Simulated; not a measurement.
# HfS5: a trial structure relaxed, part 2 of 2

Where does this trial cell of HfS5 go when cell and atoms are let free?

DFT PBE, scalar-relativistic, plane waves, PAW.

### 4 Final relaxation

The end of the coarse run is made exact in the group found at a tolerance of 0.06 Å and reduced to its primitive cell.

input.yaml reads:

```yaml
crystal:
  lattice:
    - [0.0, 3.6735427466, 3.6735427466]
    - [3.6735427466, 0.0, 3.6735427466]
    - [3.6735427466, 3.6735427466, 0.0]
  atoms:
    - { symbol: Hf, position: [0.0, 0.0, 0.0] }
    - { symbol: S, position: [0.75, 0.75, 0.75] }
    - { symbol: S, position: [0.3732482384, 0.3732482384, 0.8802552849] }
    - { symbol: S, position: [0.3732482384, 0.8802552849, 0.3732482384] }
    - { symbol: S, position: [0.8802552849, 0.3732482384, 0.3732482384] }
    - { symbol: S, position: [0.3732482384, 0.3732482384, 0.3732482384] }
basis:
  ecutwfc: 420
kpoints:
  mp_grid: { grid: [10, 10, 10] }
hamiltonian:
  xc: pbe
scf:
  occupations: { method: gaussian, width: 0.1 }
output:
  forces: true
  stress: true
  eigenvalues: true
  write_density: true
  write_potential: true
  elf: true
  volumetric_format: npy
relax:
  adjacent_minimum: "off"
  f_tol: 0.01
  max_steps: 80
  cell: { stress_tol: 0.05 }
```

On the command line:

```sh
dft run input.yaml --threads 1 --pin off --max-ram 2560MiB --backend cpu --events-out ev --progress --plain --runs-dir out
```

Standard output:

```text
Warning: RAYON_NUM_THREADS=1 ignored (pool sized by the plan → 1); use --threads N
Engine: dft, x86_64-unknown-linux-gnu
Pseudopotentials: kind: paw
Pseudopotential: Hf, paw, valence charge 26, recommended cutoff 420 eV (normal), Hf.paw
Pseudopotential: S, paw, valence charge 6, recommended cutoff 420 eV (normal), S.paw
Functional definition: PBE
  parameter kappa = 0.804
  parameter beta = 0.06672455060314922
  exchange = pbe_x(kappa = kappa, mu = beta*pi^2/3)
  correlation = pbe_c(beta = beta)
Crystal: 6 atoms, lattice volume = 99.148 Å³
Basis set: ecut = 420 eV, 1917 PW (Γ), exchange–correlation on 72×72×72 points (8 copies of the dense FFT grid, shifted against one another)
Bands: 34, of which v1, the nominal top of the filled ones, is band 28 counted from 1 (27 counted from 0)
Symmetry: 24 space group operations
Space group: F-43m (ITA 216), of the structure as read, at distance tolerance 4.6e-5 Å
k-points: 47 of 1000 (time reversal used)
Non-local potential: Hf, projectors of the file, l = 0: 3, l = 1: 2, l = 2: 2, l = 3: 3
Non-local potential: S, projectors of the file, l = 0: 2, l = 1: 2, l = 2: 2
PAW form: soft (Blöchl's): semilocal exchange-correlation on the pseudo side does not see the compensation charge
PAW one-centre angular grid: Hf, 590 points (default); XC on 64 Gauss nodes
PAW one-centre angular grid: S, 110 points (default); XC on 64 Gauss nodes
Initial density: superposition of atomic densities (neutral atoms: chi_scale 0, normalization atom), corrected by the library's trained network
Initial wavefunctions: pseudopotential atomic-orbital guess
Functional: x = pbe(κ = 0.804, μ = 0.2195149727645171), c = pbe(β = 0.06672455060314922)
SCF iter   1: F=—  HF=-20228.809869 eV  |F-HF|=—  |Δ(HF+E_count)|=         —  Δρ=7.58e-3  dr2=1.52e-1  ethr=1.77e-3  ⟨swp⟩=5.4  Hψ=6077  notcnv=0
preconditioner: auto → Kerker (q_TF=auto, 2.481 Å⁻¹)  [metal: Δε(μ)=0.023 eV  Ē_g=10.190 eV  σ=0.100 eV  W_gap=0.13  n_scr=26 (ndim 8)  ℏωp=25.8 eV  f_vac=0.000  D(μ)=2.41/eV (n_scr^D=14)]
SCF iter   2: F=—  HF=-20228.788453 eV  |F-HF|=—  |Δ(HF+E_count)|=   2.14e-2  Δρ=2.88e-3  dr2=9.87e-3  ethr=2.72e-4  ⟨swp⟩=1.1  Hψ=1977  notcnv=0
SCF iter   3: F=—  HF=-20228.787037 eV  |F-HF|=—  |Δ(HF+E_count)|=   1.42e-3  Δρ=1.63e-3  dr2=3.29e-3  ethr=1.76e-5  ⟨swp⟩=2.0  Hψ=1852  notcnv=0
SCF iter   4: F=—  HF=-20228.786720 eV  |F-HF|=—  |Δ(HF+E_count)|=   3.17e-4  Δρ=6.86e-4  dr2=5.60e-4  ethr=5.88e-6  ⟨swp⟩=2.0  Hψ=2808  notcnv=0
SCF iter   5: F=—  HF=-20228.786395 eV  |F-HF|=—  |Δ(HF+E_count)|=   3.25e-4  Δρ=2.42e-4  dr2=3.59e-5  ethr=1.00e-6  ⟨swp⟩=2.0  Hψ=2776  notcnv=0
SCF iter   6: F=—  HF=-20228.786424 eV  |F-HF|=—  |Δ(HF+E_count)|=   2.89e-5  Δρ=4.61e-5  dr2=3.24e-6  ethr=6.40e-8  ⟨swp⟩=2.0  Hψ=2834  notcnv=0
SCF iter   7: F=—  HF=-20228.786424 eV  |F-HF|=—  |Δ(HF+E_count)|=   1.15e-7  Δρ=1.11e-5  dr2=1.62e-7  ethr=5.79e-9  ⟨swp⟩=2.0  Hψ=2559  notcnv=0
SCF iter   8: F=-20228.786424 eV  HF=-20228.786424 eV  |F-HF|=1.09e-8  |Δ(HF+E_count)|=   4.46e-9  Δρ=2.64e-6  dr2=1.00e-8  ethr=1.79e-10  ⟨swp⟩=10.6  Hψ=10471  notcnv=0
SCF 1 converged in 8 iterations: F = -20228.786424 eV  dr2 = 1.00e-8
relax step   1: F+E_penalty+E_count = -20228.78642364 eV  Δ(F+E_penalty+E_count) = +0.000e0 eV  max|allowed force component| = 5.328e-3 eV/Å  Δτ_max = 0.0000 Å  P = -0.974 GPa  Ω = 99.148 Å³  (8 SCF iters, dr2 threshold 1.00e-7 eV, accepted)
Crystal: 6 atoms, lattice volume = 98.054 Å³
Initial density: handed on by an earlier stage of this run
Initial wavefunctions: those handed on with the density
iter 1 solved again at ethr=9.59e-6 eV; its pass at ethr=3.10e-3 eV (dr2=5.37e-3 eV) is discarded
SCF iter   1: F=—  HF=-20228.790583 eV  |F-HF|=—  |Δ(HF+E_count)|=         —  Δρ=1.22e-3  dr2=4.99e-3  ethr=9.59e-6  ⟨swp⟩=2.0  Hψ=6438  notcnv=0
preconditioner: auto → Kerker (q_TF=auto, 2.485 Å⁻¹)  [metal: Δε(μ)=0.038 eV  Ē_g=10.229 eV  σ=0.100 eV  W_gap=0.21  n_scr=26 (ndim 8)  ℏωp=26.0 eV  f_vac=0.000  D(μ)=2.87/eV (n_scr^D=14)]
SCF iter   2: F=—  HF=-20228.789779 eV  |F-HF|=—  |Δ(HF+E_count)|=   8.03e-4  Δρ=4.64e-4  dr2=6.02e-4  ethr=8.91e-6  ⟨swp⟩=2.0  Hψ=1789  notcnv=0
SCF iter   3: F=—  HF=-20228.789642 eV  |F-HF|=—  |Δ(HF+E_count)|=   1.37e-4  Δρ=1.98e-4  dr2=9.48e-5  ethr=1.07e-6  ⟨swp⟩=2.1  Hψ=2567  notcnv=0
SCF iter   4: F=—  HF=-20228.789630 eV  |F-HF|=—  |Δ(HF+E_count)|=   1.23e-5  Δρ=1.12e-4  dr2=1.35e-5  ethr=1.69e-7  ⟨swp⟩=2.0  Hψ=2879  notcnv=0
SCF iter   5: F=—  HF=-20228.789629 eV  |F-HF|=—  |Δ(HF+E_count)|=   5.20e-7  Δρ=2.80e-5  dr2=9.62e-7  ethr=2.40e-8  ⟨swp⟩=2.0  Hψ=2814  notcnv=0
SCF iter   6: F=-20228.789629 eV  HF=-20228.789629 eV  |F-HF|=2.64e-8  |Δ(HF+E_count)|=   3.59e-7  Δρ=9.97e-6  dr2=1.01e-7  ethr=1.07e-9  ⟨swp⟩=8.9  Hψ=11399  notcnv=0
SCF 2 converged in 6 iterations: F = -20228.789629 eV  dr2 = 1.01e-7
  Residual-converged pass: ⟨swp⟩=1.0  Hψ=1786  notcnv=0  max |occ|·‖R‖ = 7.0e-9 eV (tolerance 1.0e-8 eV)  dr2=1.01e-7  dr2_onsite=7.94e-8  max |Δocc| = 3.5e-11
relax step   2: F+E_penalty+E_count = -20228.78962897 eV  Δ(F+E_penalty+E_count) = -3.205e-3 eV  max|allowed force component| = 4.657e-3 eV/Å  Δτ_max = 0.0006 Å  P = +0.068 GPa  Ω = 98.054 Å³  energy of the carried Pulay correction = +1.031e-4 eV  (6 SCF iters, dr2 threshold 6.00e-7 eV, accepted)
Crystal: 6 atoms, lattice volume = 98.128 Å³
iter 1 solved again at ethr=4.35e-8 eV; its pass at ethr=3.10e-3 eV (dr2=2.44e-5 eV) is discarded
SCF iter   1: F=—  HF=-20228.789627 eV  |F-HF|=—  |Δ(HF+E_count)|=         —  Δρ=8.34e-5  dr2=2.24e-5  ethr=4.35e-8  ⟨swp⟩=2.0  Hψ=6609  notcnv=0
preconditioner: auto → Kerker (q_TF=auto, 2.485 Å⁻¹)  [metal: Δε(μ)=0.041 eV  Ē_g=10.224 eV  σ=0.100 eV  W_gap=0.23  n_scr=26 (ndim 8)  ℏωp=26.0 eV  f_vac=0.000  D(μ)=2.90/eV (n_scr^D=14)]
SCF iter   2: F=—  HF=-20228.789644 eV  |F-HF|=—  |Δ(HF+E_count)|=   1.75e-5  Δρ=3.32e-5  dr2=2.74e-6  ethr=3.99e-8  ⟨swp⟩=2.1  Hψ=1876  notcnv=0
SCF iter   3: F=—  HF=-20228.789644 eV  |F-HF|=—  |Δ(HF+E_count)|=   1.56e-7  Δρ=1.34e-5  dr2=4.23e-7  ethr=4.90e-9  ⟨swp⟩=2.1  Hψ=2570  notcnv=0
SCF iter   4: F=—  HF=-20228.789644 eV  |F-HF|=—  |Δ(HF+E_count)|=   1.23e-7  Δρ=7.99e-6  dr2=6.49e-8  ethr=7.55e-10  ⟨swp⟩=2.0  Hψ=2886  notcnv=0
SCF iter   5: F=-20228.789644 eV  HF=-20228.789644 eV  |F-HF|=4.01e-9  |Δ(HF+E_count)|=  5.68e-10  Δρ=1.76e-6  dr2=3.81e-9  ethr=2.08e-11  ⟨swp⟩=7.0  Hψ=8860  notcnv=0
SCF 3 converged in 5 iterations: F = -20228.789644 eV  dr2 = 3.81e-9
relax step   3: F+E_penalty+E_count = -20228.78964433 eV  Δ(F+E_penalty+E_count) = -1.536e-5 eV  max|allowed force component| = 2.515e-3 eV/Å  Δτ_max = 0.0003 Å  P = -0.003 GPa  Ω = 98.128 Å³  energy of the carried Pulay correction = +9.610e-5 eV  (5 SCF iters, dr2 threshold 1.16e-8 eV, accepted)
Initial wavefunctions: pseudopotential atomic-orbital guess (no wavefunctions were taken with the density)
iter 1 solved again at ethr=1.78e-7 eV; its pass at ethr=3.10e-3 eV (dr2=9.94e-5 eV) is discarded
SCF iter   1: F=—  HF=-20228.789533 eV  |F-HF|=—  |Δ(HF+E_count)|=         —  Δρ=6.31e-6  dr2=8.65e-9  ethr=1.78e-7  ⟨swp⟩=3.0  Hψ=10279  notcnv=0
eigensolver tolerance schedule: the retry pair's looser diagonalisation over-reported the residual by 11491.24 of it (diagonalisation noise at 1.92 of the residual, at the tolerance the schedule requests for it); recorded, not acted on — ethr = c·dr2/N_el stays at c = 1.0e-1
preconditioner: auto → Kerker (q_TF=auto, 2.485 Å⁻¹)  [metal: Δε(μ)=0.041 eV  Ē_g=10.225 eV  σ=0.100 eV  W_gap=0.23  n_scr=26 (ndim 8)  ℏωp=26.0 eV  f_vac=0.000  D(μ)=2.89/eV (n_scr^D=14)]
SCF iter   2: F=—  HF=-20228.789554 eV  |F-HF|=—  |Δ(HF+E_count)|=   2.12e-5  Δρ=4.31e-6  dr2=1.33e-8  ethr=1.54e-11  ⟨swp⟩=2.8  Hψ=3318  notcnv=0
SCF iter   3: F=—  HF=-20228.789554 eV  |F-HF|=—  |Δ(HF+E_count)|=  2.98e-10  Δρ=2.43e-6  dr2=2.25e-9  ethr=1.54e-11  ⟨swp⟩=2.0  Hψ=2829  notcnv=0
SCF iter   4: F=—  HF=-20228.789554 eV  |F-HF|=—  |Δ(HF+E_count)|=   1.54e-9  Δρ=4.62e-7  dr2=1.65e-10  ethr=4.02e-12  ⟨swp⟩=3.0  Hψ=2909  notcnv=0
SCF iter   5: F=-20228.789554 eV  HF=-20228.789554 eV  |F-HF|=1.46e-11  |Δ(HF+E_count)|=  5.09e-11  Δρ=1.30e-7  dr2=2.03e-11  ethr=1.00e-12  ⟨swp⟩=5.0  Hψ=6667  notcnv=0
SCF 4 converged in 5 iterations: F = -20228.789554 eV  dr2 = 2.03e-11
relax step   4: F+E_penalty+E_count = -20228.78955422 eV  Δ(F+E_penalty+E_count) = +9.011e-5 eV  max|allowed force component| = 2.511e-3 eV/Å  Δτ_max = 0.0000 Å  P = -0.003 GPa  Ω = 98.128 Å³  stress off target by 2.88e-3 GPa  SCF on the basis re-selected at this cell (its energy is not comparable with the rows above)  (5 SCF iters)
basis re-selected at this cell: Δ(F+E_penalty+E_count) = +9.011e-5 eV, ΔP = -0.000 GPa vs the last step (what re-selecting the basis moved, of the pressure what is left beyond the Pulay correction that the steps carried, after the strain that the cell walked since its last selection, with what the two solves' SCF thresholds leave and, on support functions, any second-order correction that the steps lacked; it is no measure of the basis error at this ecutwfc). This SCF's stress stands 2.88e-3 GPa from its target on what of the cell is left free (relax.cell.stress_tol is 5.00e-2 GPa) and its largest allowed force component is 2.51e-3 eV/Å (relax.f_tol is 1.00e-2 eV/Å): within both
SCF converged after 5 iterations
Free energy (F): -20228.789554 eV
Harris-Foulkes:  -20228.789554 eV  (|F-HF|=1.46e-11)
Internal energy: -20228.775084 eV  (E = F + TS)
E sigma→0 (E₀):  -20228.782319 eV
Entropy (-TS):   -0.014470 eV (-2.412 meV/atom)
Fermi energy:    12.483381 eV
--- Per-component energies (eV) ---
  E_band       = -35.964391
  E_kinetic    = 945.090964
  E_local      = -6930.043615  (includes V_loc(G=0)·N_el)
  E_nonlocal   = -1099.274820
  E_hartree    = 3169.338328
  E_xc         = -781.800081
  E_vxc        = -699.073934  (∫ρ·V_xc dr)
  E_paw        = -9923.882905  (= ΣΔE_a)
  E_vpaw       = 1408.660388  (= ΣTr[D̂ρ^β])
  E_aug_tail   = 0.000006  (compensation charges beyond the density's cutoff)
  E_ewald      = -5608.202960
  E_smearing   = -0.014470  (= −TS)
  E_closure    = -0.000000  (closes the sum)
  Σ components = -20228.789554   (vs F -20228.789554, Δ=0.00e0)
--- Forces (eV/Å), atoms counted from 1 ---
  atom   1  Hf    -0.00000000    -0.00000000     0.00000000
  atom   2  S     -0.00000000    -0.00000000     0.00000000
  atom   3  S      0.00251114     0.00251114    -0.00251114
  atom   4  S      0.00251114    -0.00251114     0.00251114
  atom   5  S     -0.00251114     0.00251114     0.00251114
  atom   6  S     -0.00251114    -0.00251114    -0.00251114
  max |Σ_I F_I| component: 8.07e-17 eV/Å
--- Stress (GPa, compression-positive) ---
       -0.002881       0.000000       0.000000
        0.000000      -0.002881      -0.000000
        0.000000       0.000000      -0.002881
  P = ⅓ Tr σ = -0.0029 GPa (-0.029 kbar)
--- Band table (eV; the first three rows and the last of 47) ---
  k-point 0: bands = ["-51.3893", "-19.9060", "-19.9060", "-19.9060", "-4.7982", "-1.3904", "-1.3904", "-1.3904", "-1.3800", "-1.3781", "-1.3781", "-1.3781", "0.4340", "0.4340", "0.4340", "1.0736", "3.3718", "5.5687", "5.5687", "5.5687", "7.1459", "7.1459", "10.4129", "10.4129", "10.4129", "13.1205", "13.7577", "13.7577", "13.7577", "14.6711", "14.6711", "14.6711", "15.2658", "15.2658"]
  k-point 1: bands = ["-51.3893", "-19.9064", "-19.9060", "-19.9060", "-4.7366", "-1.3916", "-1.3899", "-1.3899", "-1.3797", "-1.3783", "-1.3783", "-1.3781", "0.0936", "0.4123", "0.4123", "1.1017", "3.6113", "5.6355", "5.6355", "5.7774", "7.1788", "7.1788", "10.1638", "10.4894", "10.4894", "13.3139", "13.3139", "13.4924", "13.7654", "14.5548", "14.7662", "14.7662", "15.0256", "15.1059"]
  k-point 2: bands = ["-51.3893", "-19.9077", "-19.9062", "-19.9062", "-4.5574", "-1.3966", "-1.3886", "-1.3886", "-1.3789", "-1.3789", "-1.3789", "-1.3781", "-0.5771", "0.3570", "0.3570", "1.0713", "4.1001", "5.8016", "5.8016", "6.3396", "7.3059", "7.3059", "9.8497", "10.6428", "10.6428", "12.5590", "12.5590", "13.4712", "13.7856", "14.0779", "14.5371", "14.5371", "15.0767", "15.0767"]
  k-point 46: bands = ["-51.3893", "-19.9097", "-19.9086", "-19.9077", "-3.1427", "-2.6670", "-1.3851", "-1.3846", "-1.3827", "-1.3823", "-1.3817", "-1.3794", "-1.3754", "-0.5088", "-0.0955", "1.1294", "5.9275", "6.1406", "6.7647", "8.3133", "8.7201", "8.9053", "9.2467", "9.2741", "10.5141", "11.3360", "11.7221", "12.4041", "12.5096", "12.8756", "13.2247", "14.0780", "14.4753", "14.8784"]
--- Relaxed structure (3 steps of the walk, 3 accepted, 1 SCFs on fresh bases) ---
  F+E_penalty+E_count = -20228.78955422 eV   max|allowed force component| = 2.511e-3 eV/Å   (the final SCF, on the basis selected at the relaxed cell)
  cell:  # Å, volume = 98.1284 Å³
    - [-7.08256712572487e-33, 3.6609033501473105, 3.6609033501473105]
    - [3.6609033501473105, -5.35014063454037e-33, 3.6609033501473105]
    - [3.6609033501473105, 3.6609033501473105, -4.6877422702639425e-33]
  atoms:
    - { symbol: Hf, position: [1.4142030645035465e-20, -7.993321668933143e-21, -7.993321668933404e-21] }
    - { symbol: S, position: [0.7500000000000001, 0.7500000000000001, 0.7500000000000001] }
    - { symbol: S, position: [0.37327603781828594, 0.37327603781828594, 0.880171886545142] }
    - { symbol: S, position: [0.37327603781828594, 0.880171886545142, 0.373276037818286] }
    - { symbol: S, position: [0.880171886545142, 0.37327603781828594, 0.373276037818286] }
    - { symbol: S, position: [0.37327603781828594, 0.37327603781828594, 0.37327603781828594] }
```

It took 1.8 min on 1 thread of Intel Xeon at 2.50GHz (Skylake/Cascade Lake), shared host; peak memory 0.45 GiB.

Relaxation path:

```
step  energy from step 1 (eV/cell)  largest force component (eV/Å)  pressure (GPa)  volume (Å³)
   1                        0.0000                          0.0053           -0.97        99.15
   2                       -0.0032                          0.0047            0.07        98.05
   3                       -0.0032                          0.0025            0.00        98.13
   4                       -0.0031                          0.0025            0.00        98.13
```

Step 1 is the start. Step 4 repeats the geometry before it on a plane-wave basis chosen anew for that cell, so its energy need not be comparable with the rows above.

Lengths and angles in the start's conventional setting:

|  | before | after | change |
| --- | --- | --- | --- |
| a (Å) | 7.347 | 7.322 | -0.3 % |
| b (Å) | 7.347 | 7.322 | -0.3 % |
| c (Å) | 7.347 | 7.322 | -0.3 % |
| volume (Å³/atom) | 16.52 | 16.35 | -1.0 % |
| shortest distance (Å) | 2.561 | 2.553 | -0.3 % |
| space group (0.01 Å) | F-43m | F-43m | same |

Forces and stress were held to the start's 24 operations: a distortion of lower symmetry was not tested.

The maps below are laid out on this run's own conventional cell (a, b, c = 7.322, 7.322, 7.322 Å).

Density in a lattice plane of the grid's cell (edges 7.32 and 7.32 Å, at 0.127 of the third edge), which holds S.

Ten even steps from ' ' (0.12 e/Å³) to '@' (1.24 e/Å³):
```
++==..    ..::**%%%%%%++::..                ..--
....      ..==%%**--**##--..                  ..
          ..==%%**--####--        ........      
    ........--**%%%%%%++::      ..------::..    
  ::======::::::======::      ..::======::..    
::++%%%%%%**--........        ..::------..      
--####--**%%==..                ........        
--##**--**%%==..      ......                  ..
::++##%%%%**::..    ..==++==..                ..
..::------::        ::**@@**::        ::------::
::..                ..--++==..    ..::**%%%%%%++
--..                  ......      ..==%%**--**##
--        ........                ..==%%**--####
::      ..------::..        ........--**%%%%%%++
      ..::======::..      ::======::::::======::
      ..::------..      ::++%%%%%%**--........  
        ........        --####--**%%==..        
....                  ..--##**--**%%==..      ..
++==..                ..::++##%%%%**::..    ..==
@@**::        ::------::..::------::        ::**
```
Columns run along the first of these edges and rows up along the second, over one cell in 24 and 20 even steps from the bottom left corner. Atoms in the plane (fractional): S at (0.13, 0.63), S at (0.63, 0.13), S at (0.37, 0.87), S at (0.87, 0.37).

ELF in the same plane.

Ten even steps from '0' (0.08) to '9' (0.85):
```
210014899899521211001002
000015994048820001244200
001114883049830025788520
134433688899720268998620
489985358998411589998511
799888633443102699986202
894038841110002588752003
884049951000000244210002
599899841001220011011212
357887410013331001478875
521211001002210014899899
820001244200000015994048
830025788520001114883049
720268998620134433688899
411589998511489985358998
102699986202799888633443
002588752003894038841110
000244210002884049951000
220011011212599899841001
331001478875357887410013
```
Columns run along the first of these edges and rows up along the second, over one cell in 24 and 20 even steps from the bottom left corner. Atoms in the plane (fractional): S at (0.13, 0.63), S at (0.63, 0.13), S at (0.37, 0.87), S at (0.87, 0.37).

Both are smooth fields of the valence electrons: close to the nuclei they are not physical.

The highest ELF values outside the cores: 0.89 in the shell around S, 0.8 Å from S.

### 5 Changing settings: structure, spin_polarized true

input.yaml reads:

```yaml
crystal:
  lattice:
    - [0.0, 3.6609033501, 3.6609033501]
    - [3.6609033501, 0.0, 3.6609033501]
    - [3.6609033501, 3.6609033501, 0.0]
  atoms:
    - { symbol: Hf, position: [0.0, 0.0, 0.0], spin: 0.2 }
    - { symbol: S, position: [0.75, 0.75, 0.75], spin: 0.2 }
    - { symbol: S, position: [0.3732760378, 0.3732760378, 0.8801718865], spin: 0.2 }
    - { symbol: S, position: [0.3732760378, 0.8801718865, 0.3732760378], spin: 0.2 }
    - { symbol: S, position: [0.8801718865, 0.3732760378, 0.3732760378], spin: 0.2 }
    - { symbol: S, position: [0.3732760378, 0.3732760378, 0.3732760378], spin: 0.2 }
basis:
  ecutwfc: 420
kpoints:
  mp_grid: { grid: [10, 10, 10] }
hamiltonian:
  xc: pbe
scf:
  occupations: { method: gaussian, width: 0.1 }
output:
  forces: true
  eigenvalues: true
  stress: true
magnetization:
  spin_polarized: true
```

On the command line:

```sh
dft run input.yaml --threads 1 --pin off --max-ram 2560MiB --backend cpu --events-out ev --progress --plain --runs-dir out
```

Standard output, cut to the lines that bear on the results:

```text
Warning: RAYON_NUM_THREADS=1 ignored (pool sized by the plan → 1); use --threads N
[...]
Pseudopotentials: kind: paw
Pseudopotential: Hf, paw, valence charge 26, recommended cutoff 420 eV (normal), Hf.paw
Pseudopotential: S, paw, valence charge 6, recommended cutoff 420 eV (normal), S.paw
Functional definition: PBE
[...]
Crystal: 6 atoms, lattice volume = 98.128 Å³
Basis set: ecut = 420 eV, 1917 PW (Γ), exchange–correlation on 72×72×72 points (8 copies of the dense FFT grid, shifted against one another)
Bands: 35, of which v1, the nominal top of the filled ones, is band 28 counted from 1 (27 counted from 0)
Symmetry: 24 space group operations
Space group: F-43m (ITA 216), of the structure as read, at distance tolerance 4.6e-5 Å
Magnetic group: BNS 216.74 (UNI 1576), of the structure as read, at distance tolerance 4.6e-5 Å
k-points: 47 of 1000 (time reversal used)
[...]
Starting moments: Σ|m| = 1.2 μB on 6 of 6 sites
[...]
WARN: the starting moments were not kept: the SCF closed with an absolute magnetisation of 7.5e-7 μB, where they sum to 1.2 μB in size (6 sites). That is at most 0.1 of that sum. Measured as dr2_m measures the in/out step, that magnetisation stands 3.9e-14 eV from none, at or under the [...]
Spin contamination: 0.0000 ħ² per cell (⟨S²⟩ above its minimum at these occupations)
Per-site moments (μB) at R_I (Å): [(7.326582168429735e-8, 1.2505891660132749), (-2.3418159384010525e-7, 1.2537288987038973), (-6.800917498511804e-8, 1.0530909313589698), (-6.80091750515734e-8, 1.0530909313589698), (-6.800917493740338e-8, 1.0530909313589698), (-6.800917472067263e-8, [...]
Free energy (F): -20228.789554 eV
[...]
E sigma→0 (E₀):  -20228.782319 eV
Entropy (-TS):   -0.014470 eV (-2.412 meV/atom)
Fermi energy:    12.483384 eV
[...]
--- Forces (eV/Å), atoms counted from 1 ---
  atom   1  Hf    -0.00000000    -0.00000000    -0.00000000
  atom   2  S     -0.00000000     0.00000000     0.00000000
  atom   3  S      0.00251286     0.00251286    -0.00251286
  atom   4  S      0.00251286    -0.00251286     0.00251286
  atom   5  S     -0.00251286     0.00251286     0.00251286
  atom   6  S     -0.00251286    -0.00251286    -0.00251286
[...]
--- Stress (GPa, compression-positive) ---
       -0.002912       0.000000       0.000000
       -0.000000      -0.002912      -0.000000
        0.000000      -0.000000      -0.002912
  P = ⅓ Tr σ = -0.0029 GPa (-0.029 kbar)
--- Band table (eV; the first three rows and the last of 94) ---
[...]
```

Wall time 66 s (1 thread of Intel Xeon at 2.50GHz (Skylake/Cascade Lake), shared host); peak memory 0.54 GiB.

| run | ending | energy change | pressure (GPa) | gap (eV) | force (eV/Å) | cycles | time |
| --- | --- | --- | --- | --- | --- | --- | --- |
| step 4 | converged | 0 | 0.0 | 0.00 | 0.00 | - | 1.8 min |
| variant | converged | 0.0 meV/atom | 0.0 | 0.00 | 0.00 | 11 | 66 s |


### 6 Results

What follows sums up all 2 parts. Changes of volume or cell count from the first structure of part 1.

| quantity | value |
| --- | --- |
| symmetry at the end (tolerance 0.05 Å) | space group F-43m (No. 216) |
| conventional cell | a = 7.322 Å, b = 7.322 Å, c = 7.322 Å, α = 90.00°, β = 90.00°, γ = 90.00° |
| volume | 16.35 Å³/atom |
| energy over the elements | +0.48 eV/atom |
| gap on the mesh | none (metal) |

The space group F-43m (No. 216) is kept, and the volume per atom shrinks by 26.9 % from the first guess. With a positive formation energy it can't be a ground state. No finished test with a distortion of lower symmetry is shown, so the end may be a saddle point. Spin-orbit coupling is left out for Hf.
